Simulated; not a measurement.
# HfTeS: a trial structure relaxed, part 2 of 3

The task: take a trial cell of HfTeS to zero force and stress.

DFT PBE, scalar-relativistic, plane waves, PAW.

**3. A loose first relaxation**

input.yaml reads:

```yaml
crystal:
  lattice:
    - [2.82855247, 0.0, 0.0]
    - [0.0, 5.04357379, 0.0]
    - [0.0, 0.0, 5.81747445]
  atoms:
    - { symbol: Hf, position: [0.0, 0.5, 0.5] }
    - { symbol: Te, position: [0.5, 0.0, 0.0] }
    - { symbol: S, position: [0.5, 0.5, 0.0] }
basis:
  ecutwfc: 420
kpoints:
  mp_grid: { grid: [6, 4, 4] }
hamiltonian:
  xc: pbe
scf:
  occupations: { method: gaussian, width: 0.1 }
  lower_state_search: "off"
output:
  forces: true
  stress: true
  eigenvalues: true
relax:
  adjacent_minimum: "off"
  f_tol: 0.04
  max_steps: 70
  cell: { stress_tol: 0.4 }
```

Started as:

```
$ dft run input.yaml --threads 1 --pin off --max-ram 2560MiB --backend cpu --events-out ev --progress --plain --runs-dir out
```

The program printed:

```text
Warning: RAYON_NUM_THREADS=1 ignored (pool sized by the plan → 1); use --threads N
Engine: dft, x86_64-unknown-linux-gnu
Pseudopotentials: kind: paw
Pseudopotential: Hf, paw, valence charge 26, recommended cutoff 420 eV (normal), Hf.paw
Pseudopotential: Te, paw, valence charge 16, recommended cutoff 420 eV (normal), Te.paw
Pseudopotential: S, paw, valence charge 6, recommended cutoff 420 eV (normal), S.paw
Functional definition: PBE
  parameter kappa = 0.804
  parameter beta = 0.06672455060314922
  exchange = pbe_x(kappa = kappa, mu = beta*pi^2/3)
  correlation = pbe_c(beta = beta)
Crystal: 3 atoms, lattice volume = 82.992 Å³
Basis set: ecut = 420 eV, 1635 PW (Γ), exchange–correlation on 40×72×80 points (8 copies of the dense FFT grid, shifted against one another)
Bands: 29, of which v1, the nominal top of the filled ones, is band 24 counted from 1 (23 counted from 0)
Symmetry: 8 space group operations
Space group: Pmmm (ITA 47), of the structure as read, at distance tolerance 4.4e-5 Å
k-points: 36 of 96
Non-local potential: Hf, projectors of the file, l = 0: 3, l = 1: 2, l = 2: 2, l = 3: 3
Non-local potential: Te, projectors of the file, l = 0: 2, l = 1: 2, l = 2: 2, l = 3: 2
Non-local potential: S, projectors of the file, l = 0: 2, l = 1: 2, l = 2: 2
PAW form: soft (Blöchl's): semilocal exchange-correlation on the pseudo side does not see the compensation charge
PAW one-centre angular grid: Hf, 590 points (default); XC on 64 Gauss nodes
PAW one-centre angular grid: Te, 590 points (default); XC on 64 Gauss nodes
PAW one-centre angular grid: S, 110 points (default); XC on 64 Gauss nodes
Initial density: superposition of atomic densities (neutral atoms: chi_scale 0, normalization atom), corrected by the library's trained network
Initial wavefunctions: pseudopotential atomic-orbital guess
Functional: x = pbe(κ = 0.804, μ = 0.2195149727645171), c = pbe(β = 0.06672455060314922)
SCF iter   1: F=—  HF=-23600.482846 eV  |F-HF|=—  |Δ(HF+E_count)|=         —  Δρ=8.60e-3  dr2=7.27e-2  ethr=1.77e-3  ⟨swp⟩=6.1  Hψ=4286  notcnv=0
preconditioner: auto → LDOS  [metal: Δε(μ)=0.029 eV  Ē_g=10.660 eV  σ=0.100 eV  W_gap=0.16  n_scr=16 (ndim 8)  ℏωp=22.3 eV  f_vac=0.034  D(μ)=3.11/eV (n_scr^D=26)  β→1.0]
SCF iter   2: F=—  HF=-23600.473632 eV  |F-HF|=—  |Δ(HF+E_count)|=   9.21e-3  Δρ=6.68e-3  dr2=8.38e-2  ethr=1.51e-4  ⟨swp⟩=2.0  Hψ=2037  notcnv=0  defer=8
SCF iter   3: F=—  HF=-23600.466030 eV  |F-HF|=—  |Δ(HF+E_count)|=   7.60e-3  Δρ=1.25e-3  dr2=2.06e-3  ethr=1.51e-4  ⟨swp⟩=1.9  Hψ=1142  notcnv=0  defer=8
SCF iter   4: F=—  HF=-23600.466167 eV  |F-HF|=—  |Δ(HF+E_count)|=   1.37e-4  Δρ=4.65e-4  dr2=1.84e-4  ethr=4.29e-6  ⟨swp⟩=2.0  Hψ=1544  notcnv=0  defer=8
SCF iter   5: F=—  HF=-23600.466170 eV  |F-HF|=—  |Δ(HF+E_count)|=   3.54e-6  Δρ=2.64e-4  dr2=4.64e-5  ethr=3.83e-7  ⟨swp⟩=2.2  Hψ=1918  notcnv=0  defer=8
SCF iter   6: F=—  HF=-23600.466108 eV  |F-HF|=—  |Δ(HF+E_count)|=   6.24e-5  Δρ=1.11e-4  dr2=1.77e-5  ethr=9.68e-8  ⟨swp⟩=2.2  Hψ=1917  notcnv=0  defer=8
SCF iter   7: F=—  HF=-23600.466252 eV  |F-HF|=—  |Δ(HF+E_count)|=   1.45e-4  Δρ=3.06e-5  dr2=1.49e-6  ethr=3.69e-8  ⟨swp⟩=1.8  Hψ=1102  notcnv=0  defer=8
SCF iter   8: F=-23600.466253 eV  HF=-23600.466253 eV  |F-HF|=1.02e-8  |Δ(HF+E_count)|=   1.44e-7  Δρ=6.94e-6  dr2=4.82e-8  ethr=2.08e-10  ⟨swp⟩=4.9  Hψ=4359  notcnv=0
SCF 1 converged in 8 iterations: F = -23600.466253 eV  dr2 = 4.82e-8
relax step   1: F+E_penalty+E_count = -23600.46625258 eV  Δ(F+E_penalty+E_count) = +0.000e0 eV  max|allowed force component| = 3.155e-30 eV/Å  Δτ_max = 0.0000 Å  P = +3.036 GPa  Ω = 82.992 Å³  (8 SCF iters, dr2 threshold 1.00e-7 eV, accepted)
Crystal: 3 atoms, lattice volume = 84.252 Å³
Initial density: handed on by an earlier stage of this run
Initial wavefunctions: those handed on with the density
iter 1 solved again at ethr=1.24e-3 eV; its pass at ethr=3.10e-3 eV (dr2=5.98e-1 eV) is discarded
SCF iter   1: F=—  HF=-23601.148066 eV  |F-HF|=—  |Δ(HF+E_count)|=         —  Δρ=1.59e-2  dr2=5.97e-1  ethr=1.24e-3  ⟨swp⟩=1.0  Hψ=6737  notcnv=0
preconditioner: auto → LDOS  [metal: Δε(μ)=0.030 eV  Ē_g=10.588 eV  σ=0.100 eV  W_gap=0.17  n_scr=22 (ndim 8)  ℏωp=22.2 eV  f_vac=0.043  D(μ)=5.36/eV (n_scr^D=58)  β→1.0]
SCF iter   2: F=—  HF=-23601.100952 eV  |F-HF|=—  |Δ(HF+E_count)|=   4.71e-2  Δρ=1.03e-2  dr2=1.37e-1  ethr=1.24e-3  ⟨swp⟩=2.3  Hψ=1344  notcnv=0
SCF iter   3: F=—  HF=-23601.089356 eV  |F-HF|=—  |Δ(HF+E_count)|=   1.16e-2  Δρ=1.88e-3  dr2=8.89e-3  ethr=2.85e-4  ⟨swp⟩=1.4  Hψ=1372  notcnv=0  defer=1
SCF iter   4: F=—  HF=-23601.089084 eV  |F-HF|=—  |Δ(HF+E_count)|=   2.72e-4  Δρ=7.36e-4  dr2=1.25e-3  ethr=1.85e-5  ⟨swp⟩=2.0  Hψ=1641  notcnv=0  defer=1
SCF iter   5: F=—  HF=-23601.089019 eV  |F-HF|=—  |Δ(HF+E_count)|=   6.56e-5  Δρ=3.47e-4  dr2=1.38e-4  ethr=2.60e-6  ⟨swp⟩=2.0  Hψ=1511  notcnv=0  defer=1
SCF iter   6: F=—  HF=-23601.089110 eV  |F-HF|=—  |Δ(HF+E_count)|=   9.18e-5  Δρ=1.50e-4  dr2=2.99e-5  ethr=2.88e-7  ⟨swp⟩=2.0  Hψ=1727  notcnv=0  defer=2
SCF iter   7: F=—  HF=-23601.089109 eV  |F-HF|=—  |Δ(HF+E_count)|=   1.75e-6  Δρ=6.89e-5  dr2=3.27e-6  ethr=6.22e-8  ⟨swp⟩=2.0  Hψ=1741  notcnv=0  defer=2
SCF iter   8: F=—  HF=-23601.089110 eV  |F-HF|=—  |Δ(HF+E_count)|=   1.39e-6  Δρ=3.11e-5  dr2=6.39e-7  ethr=6.81e-9  ⟨swp⟩=2.0  Hψ=1782  notcnv=0  defer=2
SCF iter   9: F=-23601.089111 eV  HF=-23601.089111 eV  |F-HF|=4.80e-8  |Δ(HF+E_count)|=   5.96e-7  Δρ=1.02e-5  dr2=4.79e-8  ethr=6.25e-10  ⟨swp⟩=7.5  Hψ=5380  notcnv=0
SCF 2 converged in 9 iterations: F = -23601.089111 eV  dr2 = 4.79e-8
relax step   2: F+E_penalty+E_count = -23601.08911068 eV  Δ(F+E_penalty+E_count) = -6.229e-1 eV  max|allowed force component| = 1.262e-29 eV/Å  Δτ_max = 0.0000 Å  P = -0.615 GPa  Ω = 84.252 Å³  energy of the carried Pulay correction = -3.371e-4 eV  (9 SCF iters, dr2 threshold 3.00e-7 eV, accepted)
Crystal: 3 atoms, lattice volume = 82.420 Å³
Basis set: ecut = 420 eV, 1605 PW (Γ), exchange–correlation on 40×72×80 points (8 copies of the dense FFT grid, shifted against one another)
iter 1 solved again at ethr=3.04e-4 eV; its pass at ethr=3.10e-3 eV (dr2=1.46e-1 eV) is discarded
SCF iter   1: F=—  HF=-23601.628208 eV  |F-HF|=—  |Δ(HF+E_count)|=         —  Δρ=1.02e-2  dr2=1.49e-1  ethr=3.04e-4  ⟨swp⟩=1.9  Hψ=6248  notcnv=0
preconditioner: auto → LDOS  [metal: Δε(μ)=0.052 eV  Ē_g=10.687 eV  σ=0.100 eV  W_gap=0.28  n_scr=22 (ndim 8)  ℏωp=22.4 eV  f_vac=0.043  D(μ)=3.96/eV (n_scr^D=38)  β→1.0]
SCF iter   2: F=—  HF=-23601.621165 eV  |F-HF|=—  |Δ(HF+E_count)|=   7.04e-3  Δρ=1.18e-2  dr2=2.38e-1  ethr=3.04e-4  ⟨swp⟩=2.4  Hψ=1828  notcnv=0
SCF iter   3: F=—  HF=-23601.595126 eV  |F-HF|=—  |Δ(HF+E_count)|=   2.60e-2  Δρ=2.24e-3  dr2=9.35e-3  ethr=3.04e-4  ⟨swp⟩=2.1  Hψ=1698  notcnv=0  defer=2
SCF iter   4: F=—  HF=-23601.594021 eV  |F-HF|=—  |Δ(HF+E_count)|=   1.11e-3  Δρ=5.62e-4  dr2=3.80e-4  ethr=1.95e-5  ⟨swp⟩=2.0  Hψ=1508  notcnv=0  defer=2
SCF iter   5: F=—  HF=-23601.594125 eV  |F-HF|=—  |Δ(HF+E_count)|=   1.05e-4  Δρ=2.91e-4  dr2=1.12e-4  ethr=7.91e-7  ⟨swp⟩=2.1  Hψ=1744  notcnv=0  defer=2
SCF iter   6: F=—  HF=-23601.594147 eV  |F-HF|=—  |Δ(HF+E_count)|=   2.14e-5  Δρ=1.96e-4  dr2=6.58e-5  ethr=2.34e-7  ⟨swp⟩=2.0  Hψ=1785  notcnv=0  defer=2
SCF iter   7: F=—  HF=-23601.594138 eV  |F-HF|=—  |Δ(HF+E_count)|=   8.36e-6  Δρ=6.48e-5  dr2=6.62e-6  ethr=1.37e-7  ⟨swp⟩=2.0  Hψ=1461  notcnv=0  defer=2
SCF iter   8: F=-23601.594139 eV  HF=-23601.594139 eV  |F-HF|=7.34e-9  |Δ(HF+E_count)|=   3.91e-7  Δρ=1.86e-5  dr2=2.28e-7  ethr=6.25e-10  ⟨swp⟩=6.9  Hψ=6377  notcnv=0
the search or the solves at the SCF's close seem to have found levels that the self-consistency loop had missed (the run counts 1). By its estimate they hold under 1e-12 electrons; where the run keeps them, the occupations were computed again with them
SCF 3 converged in 8 iterations: F = -23601.594139 eV  dr2 = 2.28e-7
relax step   3: F+E_penalty+E_count = -23601.59413878 eV  Δ(F+E_penalty+E_count) = -5.050e-1 eV  max|allowed force component| = 8.415e-30 eV/Å  Δτ_max = 0.0000 Å  P = -1.623 GPa  Ω = 82.420 Å³  energy of the carried Pulay correction = -1.820e-4 eV  (8 SCF iters, dr2 threshold 3.00e-7 eV, accepted)
[... from here on, the SCF cycles and remarks between the steps are left out ...]
relax step   4: F+E_penalty+E_count = -23602.15446812 eV  Δ(F+E_penalty+E_count) = -5.603e-1 eV  max|allowed force component| = 3.576e-29 eV/Å  Δτ_max = 0.0000 Å  P = -2.093 GPa  Ω = 80.143 Å³  energy of the carried Pulay correction = +4.712e-5 eV  (7 SCF iters, dr2 threshold 3.00e-7 eV, accepted)
relax step   5: F+E_penalty+E_count = -23602.66473606 eV  Δ(F+E_penalty+E_count) = -5.103e-1 eV  max|allowed force component| = 9.203e-30 eV/Å  Δτ_max = 0.0000 Å  P = -1.410 GPa  Ω = 77.196 Å³  energy of the carried Pulay correction = +4.097e-4 eV  (7 SCF iters, dr2 threshold 3.00e-7 eV, accepted)
relax step   6: F+E_penalty+E_count = -23603.09081387 eV  Δ(F+E_penalty+E_count) = -4.261e-1 eV  max|allowed force component| = 8.415e-30 eV/Å  Δτ_max = 0.0000 Å  P = +0.251 GPa  Ω = 74.227 Å³  energy of the carried Pulay correction = +7.984e-4 eV  (7 SCF iters, dr2 threshold 3.00e-7 eV, accepted)
relax step   7: F+E_penalty+E_count = -23603.42701228 eV  Δ(F+E_penalty+E_count) = -3.362e-1 eV  max|allowed force component| = 6.732e-29 eV/Å  Δτ_max = 0.0000 Å  P = -1.270 GPa  Ω = 74.232 Å³  energy of the carried Pulay correction = +6.117e-4 eV  (9 SCF iters, dr2 threshold 3.00e-7 eV, accepted)
relax step   8: F+E_penalty+E_count = -23603.62649480 eV  Δ(F+E_penalty+E_count) = -1.995e-1 eV  max|allowed force component| = 8.940e-30 eV/Å  Δτ_max = 0.0000 Å  P = +1.816 GPa  Ω = 70.694 Å³  energy of the carried Pulay correction = +1.147e-3 eV  (9 SCF iters, dr2 threshold 3.00e-7 eV, accepted)
relax step   9: F+E_penalty+E_count = -23603.76336692 eV  Δ(F+E_penalty+E_count) = -1.369e-1 eV  max|allowed force component| = 8.415e-30 eV/Å  Δτ_max = 0.0000 Å  P = +3.219 GPa  Ω = 69.776 Å³  energy of the carried Pulay correction = +1.128e-3 eV  (8 SCF iters, dr2 threshold 3.00e-7 eV, accepted)
relax step  10: F+E_penalty+E_count = -23603.82571809 eV  Δ(F+E_penalty+E_count) = -6.235e-2 eV  max|allowed force component| = 2.169e-30 eV/Å  Δτ_max = 0.0000 Å  P = +0.048 GPa  Ω = 73.097 Å³  energy of the carried Pulay correction = +4.593e-4 eV  (8 SCF iters, dr2 threshold 3.00e-7 eV, accepted)
relax step  11: F+E_penalty+E_count = -23603.84281429 eV  Δ(F+E_penalty+E_count) = -1.710e-2 eV  max|allowed force component| = 2.104e-30 eV/Å  Δτ_max = 0.0000 Å  P = +0.673 GPa  Ω = 73.299 Å³  energy of the carried Pulay correction = +3.826e-4 eV  (8 SCF iters, dr2 threshold 3.00e-7 eV, accepted)
relax step  12: F+E_penalty+E_count = -23603.82085263 eV  Δ(F+E_penalty+E_count) = +2.196e-2 eV  max|allowed force component| = 2.498e-30 eV/Å  Δτ_max = 0.0000 Å  P = +0.190 GPa  Ω = 74.688 Å³  energy of the carried Pulay correction = +8.269e-5 eV  (7 SCF iters, dr2 threshold 3.00e-7 eV, rejected (line search))
relax step  13: F+E_penalty+E_count = -23603.84690260 eV  Δ(F+E_penalty+E_count) = -4.088e-3 eV  max|allowed force component| = 1.367e-29 eV/Å  Δτ_max = 0.0000 Å  P = -0.188 GPa  Ω = 74.354 Å³  energy of the carried Pulay correction = +1.930e-4 eV  (10 SCF iters, accepted)
relax step  14: F+E_penalty+E_count = -23603.84796823 eV  Δ(F+E_penalty+E_count) = -1.066e-3 eV  max|allowed force component| = 5.588e-31 eV/Å  Δτ_max = 0.0000 Å  P = +0.182 GPa  Ω = 74.538 Å³  energy of the carried Pulay correction = +1.694e-4 eV  (7 SCF iters, dr2 threshold 3.00e-7 eV, accepted)
relax step  15: F+E_penalty+E_count = -23603.95380212 eV  Δ(F+E_penalty+E_count) = -1.058e-1 eV  max|allowed force component| = 5.259e-30 eV/Å  Δτ_max = 0.0000 Å  P = +2.259 GPa  Ω = 74.538 Å³  stress off target by 3.32e0 GPa  SCF on the basis re-selected at this cell (its energy is not comparable with the rows above)  (7 SCF iters)
relax step  16: F+E_penalty+E_count = -23603.99656874 eV  Δ(F+E_penalty+E_count) = -4.277e-2 eV  max|allowed force component| = 6.064e-30 eV/Å  Δτ_max = 0.0000 Å  P = +0.948 GPa  Ω = 77.144 Å³  energy of the carried Pulay correction = -4.144e-4 eV  (8 SCF iters, dr2 threshold 3.00e-7 eV, accepted)
relax step  17: F+E_penalty+E_count = -23604.01130069 eV  Δ(F+E_penalty+E_count) = -1.473e-2 eV  max|allowed force component| = 6.101e-29 eV/Å  Δτ_max = 0.0000 Å  P = -0.068 GPa  Ω = 80.199 Å³  energy of the carried Pulay correction = -8.748e-4 eV  (7 SCF iters, dr2 threshold 3.00e-7 eV, accepted)
relax step  18: F+E_penalty+E_count = -23604.01174639 eV  Δ(F+E_penalty+E_count) = -4.457e-4 eV  max|allowed force component| = 1.998e-29 eV/Å  Δτ_max = 0.0000 Å  P = +0.050 GPa  Ω = 80.323 Å³  energy of the carried Pulay correction = -8.897e-4 eV  (6 SCF iters, dr2 threshold 3.00e-7 eV, accepted)
iter 1 solved again at ethr=1.48e-7 eV; its pass at ethr=3.10e-3 eV (dr2=7.11e-5 eV) is discarded
SCF iter   1: F=—  HF=-23604.012351 eV  |F-HF|=—  |Δ(HF+E_count)|=         —  Δρ=2.33e-4  dr2=1.40e-6  ethr=1.48e-7  ⟨swp⟩=3.9  Hψ=7090  notcnv=0
preconditioner: auto → none  [insulator: Δε(μ)=0.101 eV  Ē_g=11.066 eV  σ=0.100 eV  W_gap=0.52  n_scr=16 (ndim 8)  ℏωp=22.7 eV  f_vac=0.001  D(μ)=1.97/eV (n_scr^D=16)  ε∞_Penn≈5.2]
SCF iter   2: F=—  HF=-23604.012691 eV  |F-HF|=—  |Δ(HF+E_count)|=   3.40e-4  Δρ=1.17e-4  dr2=4.18e-7  ethr=2.91e-9  ⟨swp⟩=2.0  Hψ=1906  notcnv=0
SCF iter   3: F=—  HF=-23604.012769 eV  |F-HF|=—  |Δ(HF+E_count)|=   7.79e-5  Δρ=5.40e-5  dr2=7.61e-8  ethr=8.71e-10  ⟨swp⟩=2.0  Hψ=1828  notcnv=0
iter 4 did not close the SCF: its close was put off for the readings that it lacked (scf_convergence_deferred on its scf_iter line)
SCF iter   4: F=-23604.012790 eV  HF=-23604.012790 eV  |F-HF|=2.02e-7  |Δ(HF+E_count)|=   2.13e-5  Δρ=5.42e-6  dr2=1.73e-9  ethr=1.59e-10  ⟨swp⟩=2.0  Hψ=1605  notcnv=0
iter 5 did not close the SCF: its close was put off for the readings that it lacked (scf_convergence_deferred on its scf_iter line)
SCF iter   5: F=-23604.012790 eV  HF=-23604.012790 eV  |F-HF|=6.15e-10  |Δ(HF+E_count)|=   2.03e-7  Δρ=4.93e-7  dr2=4.98e-11  ethr=3.61e-12  ⟨swp⟩=2.0  Hψ=1757  notcnv=0
SCF iter   6: F=-23604.012790 eV  HF=-23604.012790 eV  |F-HF|=7.28e-12  |Δ(HF+E_count)|=  6.26e-10  Δρ=1.12e-7  dr2=2.84e-12  ethr=1.00e-12  ⟨swp⟩=2.7  Hψ=3300  notcnv=0
SCF 19 converged in 6 iterations: F = -23604.012790 eV  dr2 = 2.84e-12
relax step  19: F+E_penalty+E_count = -23604.01279031 eV  Δ(F+E_penalty+E_count) = -1.044e-3 eV  max|allowed force component| = 2.209e-29 eV/Å  Δτ_max = 0.0000 Å  P = +0.056 GPa  Ω = 80.323 Å³  stress off target by 1.18e-1 GPa  SCF on the basis re-selected at this cell (its energy is not comparable with the rows above)  (6 SCF iters)
basis re-selected at this cell: Δ(F+E_penalty+E_count) = -1.044e-3 eV, ΔP = +0.005 GPa vs the last step (what re-selecting the basis moved, of the pressure what is left beyond the Pulay correction that the steps carried, after the strain that the cell walked since its last selection, with what the two solves' SCF thresholds leave and, on support functions, any second-order correction that the steps lacked; it is no measure of the basis error at this ecutwfc). This SCF's stress stands 1.18e-1 GPa from its target on what of the cell is left free (relax.cell.stress_tol is 4.00e-1 GPa) and its largest allowed force component is 2.21e-29 eV/Å (relax.f_tol is 4.00e-2 eV/Å): within both
SCF converged after 6 iterations
Free energy (F): -23604.012790 eV
Harris-Foulkes:  -23604.012790 eV  (|F-HF|=7.28e-12)
Internal energy: -23604.002938 eV  (E = F + TS)
E sigma→0 (E₀):  -23604.007864 eV
Entropy (-TS):   -0.009852 eV (-3.284 meV/atom)
Fermi energy:    11.120779 eV
--- Per-component energies (eV) ---
  E_band       = -437.017785
  E_kinetic    = 710.977571
  E_local      = -8579.989472  (includes V_loc(G=0)·N_el)
  E_nonlocal   = -1527.225828
  E_hartree    = 4186.406008
  E_xc         = -520.144610
  E_vxc        = -456.267214  (∫ρ·V_xc dr)
  E_paw        = -12188.276102  (= ΣΔE_a)
  E_vpaw       = 1042.675340  (= ΣTr[D̂ρ^β])
  E_aug_tail   = -0.000183  (compensation charges beyond the density's cutoff)
  E_ewald      = -5685.750321
  E_smearing   = -0.009852  (= −TS)
  E_closure    = 0.000000  (closes the sum)
  Σ components = -23604.012790   (vs F -23604.012790, Δ=0.00e0)
--- Forces (eV/Å), atoms counted from 1 ---
  atom   1  Hf     0.00000000     0.00000000     0.00000000
  atom   2  Te    -0.00000000     0.00000000     0.00000000
  atom   3  S      0.00000000     0.00000000     0.00000000
  max |Σ_I F_I| component: 9.47e-30 eV/Å
--- Stress (GPa, compression-positive) ---
        0.118128      -0.000000       0.000000
       -0.000000       0.014438       0.000000
        0.000000       0.000000       0.034448
  P = ⅓ Tr σ = 0.0557 GPa (0.557 kbar)
--- Band table (eV; the first three rows and the last of 36) ---
  k-point 0: bands = ["-52.3315", "-25.7334", "-25.7116", "-25.6686", "-25.6442", "-25.6424", "-21.0514", "-20.9943", "-20.9296", "-4.6121", "-2.3270", "-2.3198", "-2.3146", "-2.2722", "-2.2719", "-2.2691", "-2.2604", "-0.4287", "5.2621", "7.5898", "7.6955", "8.0042", "10.3616", "10.8074", "11.1581", "12.1554", "12.2216", "12.3232", "12.5144"]
  k-point 1: bands = ["-52.3276", "-25.7263", "-25.7147", "-25.6684", "-25.6457", "-25.6383", "-21.0651", "-21.0413", "-20.9778", "-3.9690", "-2.3228", "-2.3111", "-2.2787", "-2.2720", "-2.2663", "-2.2603", "-2.2543", "0.0794", "4.7280", "5.3214", "5.8683", "9.0351", "10.3366", "10.4294", "11.6190", "12.4926", "12.5858", "12.6111", "14.4505"]
  k-point 2: bands = ["-52.3238", "-25.7200", "-25.7177", "-25.6681", "-25.6489", "-25.6316", "-21.1965", "-21.0311", "-20.9612", "-3.2532", "-2.3189", "-2.3055", "-2.2876", "-2.2748", "-2.2600", "-2.2433", "-2.0486", "0.7680", "2.7966", "4.8910", "5.3439", "6.9584", "11.0571", "12.1373", "12.4065", "12.8989", "13.1365", "13.8184", "13.8951"]
  k-point 35: bands = ["-52.3178", "-25.7232", "-25.6996", "-25.6734", "-25.6484", "-25.6300", "-21.1694", "-21.1362", "-21.0152", "-3.7536", "-2.3247", "-2.3118", "-2.3095", "-2.2867", "-2.2588", "-2.2566", "-2.2549", "1.6792", "5.6396", "5.7574", "7.6801", "7.8756", "7.9423", "10.5255", "10.5346", "10.5647", "11.9335", "12.9524", "13.9304"]
--- Relaxed structure (17 steps of the walk, 16 accepted, 2 SCFs on fresh bases) ---
  F+E_penalty+E_count = -23604.01279031 eV   max|allowed force component| = 2.209e-29 eV/Å   (the final SCF, on the basis selected at the relaxed cell)
  cell:  # Å, volume = 80.3231 Å³
    - [3.4887586624576623, -3.6701881846626004e-32, -3.6842382457693477e-32]
    - [-6.544289041430429e-32, 6.696718771744454, -2.274704996567892e-17]
    - [-7.577360536810548e-32, -2.6237423600420923e-17, 3.4380146801664995]
  atoms:
    - { symbol: Hf, position: [2.7483796238201225e-36, 0.49999999999999994, 0.49999999999999994] }
    - { symbol: Te, position: [0.4999999999999999, -9.978018447104618e-35, 6.842277657836021e-49] }
    - { symbol: S, position: [0.4999999999999999, 0.49999999999999994, 3.851859888774472e-34] }
```

It took 3.2 min on 1 thread of Intel Xeon at 2.50GHz (Skylake/Cascade Lake), shared host; peak memory 0.45 GiB.

Relaxation path:

| step | energy from step 1 (eV/cell) | largest force component (eV/Å) | pressure (GPa) | volume (Å³) |
| --- | --- | --- | --- | --- |
| 1 | 0.0000 | 0.0000 | 3.04 | 82.99 |
| 2 | -0.6229 | 0.0000 | -0.62 | 84.25 |
| 3 | -1.1279 | 0.0000 | -1.62 | 82.42 |
| 4 | -1.6882 | 0.0000 | -2.09 | 80.14 |
| 5 | -2.1985 | 0.0000 | -1.41 | 77.20 |
| 6 | -2.6246 | 0.0000 | 0.25 | 74.23 |
| 7 | -2.9608 | 0.0000 | -1.27 | 74.23 |
| 8 | -3.1602 | 0.0000 | 1.82 | 70.69 |
| 9 | -3.2971 | 0.0000 | 3.22 | 69.78 |
| 10 | -3.3595 | 0.0000 | 0.05 | 73.10 |
| 11 | -3.3766 | 0.0000 | 0.67 | 73.30 |
| 12 | -3.3546 | 0.0000 | 0.19 | 74.69 |
| 13 | -3.3807 | 0.0000 | -0.19 | 74.35 |
| 14 | -3.3817 | 0.0000 | 0.18 | 74.54 |
| 15 | -3.4875 | 0.0000 | 2.26 | 74.54 |
| 16 | -3.5303 | 0.0000 | 0.95 | 77.14 |
| 17 | -3.5450 | 0.0000 | -0.07 | 80.20 |
| 18 | -3.5455 | 0.0000 | 0.05 | 80.32 |
| 19 | -3.5465 | 0.0000 | 0.06 | 80.32 |

Step 1 is the start. Steps 15, 19 each repeat the geometry before them on a plane-wave basis chosen anew, so the energy can jump there without any move. Step 12 was tried and not accepted.

|  | before | after | change |
| --- | --- | --- | --- |
| a (Å) | 2.829 | 3.489 | +23.3 % |
| b (Å) | 5.044 | 6.697 | +32.8 % |
| c (Å) | 5.817 | 3.438 | -40.9 % |
| volume (Å³/atom) | 27.66 | 26.77 | -3.2 % |
| shortest distance (Å) | 2.522 | 2.449 | -2.9 % |
| space group (0.01 Å) | Pmmm | Pmmm | same |

Forces and stress were held to the start's 8 operations: a distortion of lower symmetry was not tested.

[end of part 2 of 3]
